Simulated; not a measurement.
# GeNH3 (triplet): trial inputs and their diagnosis at a displaced geometry (v1)

3 inputs are run for GeNH3 (triplet) as typed; the log has to tell whether the result can be used and what must change.

Computed with an electronic-structure code, Gaussian basis. Level: the settings change from run to run.

## (1) What is computed

The geometry is a PBE0/def2-TZVP stationary point (not a proven minimum) with its atoms shifted at random (size 0.040 Å). No spin-orbit coupling is included. 

5 atoms, charge 0, spin multiplicity 3.

Atoms are counted from 1 here; the program's logs count them from 0.

Bond lengths: Ge1–N2 1.860 Å, Ge1–H3 1.498 Å, N2–H4 0.972 Å, N2–H5 1.126 Å. Angles: N2–Ge1–H3 111.4°, Ge1–N2–H4 117.8°, Ge1–N2–H5 116.6°, H4–N2–H5 107.6°.

Coordinates:

```
Ge    0.0013    0.0467    0.3339
N     0.0005   -0.1734   -1.5135
H     0.0485   -1.2729    1.0404
H     0.7717    0.1504   -2.0092
H    -0.9227    0.1666   -2.0607
```

## (2) Try 1

Input file in.yaml:

```yaml
crystal:
  periodic: [false, false, false]
  atoms:
    - {symbol: Ge, position_ang: [0.001328, 0.046698, 0.333879]}
    - {symbol: N, position_ang: [0.000495, -0.173385, -1.513521]}
    - {symbol: H, position_ang: [0.048459, -1.272908, 1.040359]}
    - {symbol: H, position_ang: [0.771668, 0.150374, -2.009190]}
    - {symbol: H, position_ang: [-0.922689, 0.166554, -2.060679]}
basis:
  gaussian: {orbitals: cc-pVDZ}
magnetization: {spin_polarized: false, initial_magnetization: 2}
correlation: {method: fic_mrcisd_q, electrons: outside_noble_gas}
output: {forces: true}
```

Launch:

```
$ dft run in.yaml --threads 1 --pin off --events-out ev --progress --plain --max-ram 2393MiB
```

The program printed:

```text
Error: this correlation method needs an active space: name one as the reference
```

It took 0.03 s on 1 thread of Arm Neoverse V1, shared host.

What is wrong: The run was refused. This method needs an active space and has none. Fix: add an active_space block.

## (3) Try 2

Input file in.yaml:

```yaml
crystal:
  periodic: [false, false, false]
  atoms:
    - {symbol: Ge, position_ang: [0.001328, 0.046698, 0.333879]}
    - {symbol: N, position_ang: [0.000495, -0.173385, -1.513521]}
    - {symbol: H, position_ang: [0.048459, -1.272908, 1.040359]}
    - {symbol: H, position_ang: [0.771668, 0.150374, -2.009190]}
    - {symbol: H, position_ang: [-0.922689, 0.166554, -2.060679]}
basis:
  gaussian: {orbitals: cc-pVDZ}
magnetization: {spin_polarized: false, initial_magnetization: 2}
correlation: {method: full_ci, electrons: outside_noble_gas}
```

The command is unchanged.

The program printed:

```text
Error: YAML parse error: error: line 12 column 23: unknown variant `full_ci`, expected one of mp2, rpa, ccsd, ccsd_t, bccd, bccd_t, ccsdt, ccsdt_q, ccsdt_q_b, ccsdtq, fci, sc_nevpt2, fic_nevpt4_sd, fic_mrcisd_q, fic_mrcisd_q_relaxed
  --> <input>:12:23
   |
10 |   gaussian: {orbitals: cc-pVDZ}
11 | magnetization: {spin_polarized: false, initial_magnetization: 2}
12 | correlation: {method: full_ci, electrons: outside_noble_gas}
   |                       ^ unknown variant `full_ci`, expected one of mp2, rpa, ccsd, ccsd_t, bccd, bccd_t, ccsdt, ccsdt_q, ccsdt_q_b, ccsdtq, fci, sc_nevpt2, fic_nevpt4_sd, fic_mrcisd_q, fic_mrcisd_q_relaxed
```

It took 0.03 s on 1 thread of Arm Neoverse V1, shared host.

**Diagnosis.** The run was refused. The method's name isn't one that the program knows. Fix: name one from the list in the message.

## (4) Try 3

Input file in.yaml:

```yaml
crystal:
  periodic: [false, false, false]
  atoms:
    - {symbol: Ge, position_ang: [0.001328, 0.046698, 0.333879]}
    - {symbol: N, position_ang: [0.000495, -0.173385, -1.513521]}
    - {symbol: H, position_ang: [0.048459, -1.272908, 1.040359]}
    - {symbol: H, position_ang: [0.771668, 0.150374, -2.009190]}
    - {symbol: H, position_ang: [-0.922689, 0.166554, -2.060679]}
basis:
  gaussian: {orbitals: "6-31G*"}
magnetization: {spin_polarized: false, initial_magnetization: 2}
correlation: {method: sc_nevpt2, electrons: outside_noble_gas, active_space: {window: {electrons: 4, orbitals: 4}, places: [1, 2]}}
scf: {lower_state_search: off}
```

Launched as before.

The program printed:

```text
Error: invalid value for `correlation.active_space`: name one of window, places and ras
```

It took 0.03 s on 1 thread of Arm Neoverse V1, shared host.

**Diagnosis.** The run was refused. The active space is defined twice. To mend it, keep one definition.

## (5) How the runs ended

```
try                   level    ended                                               cause    time
  1  'fic_mrcisd_q'/cc-pVDZ  refused      this method needs an active space and has none  0.03 s
  2       'full_ci'/cc-pVDZ  refused  the method's name isn't one that the program knows  0.03 s
  3      NEVPT2(4,4)/6-31G*  refused                   the active space is defined twice  0.03 s
```

3 refused.
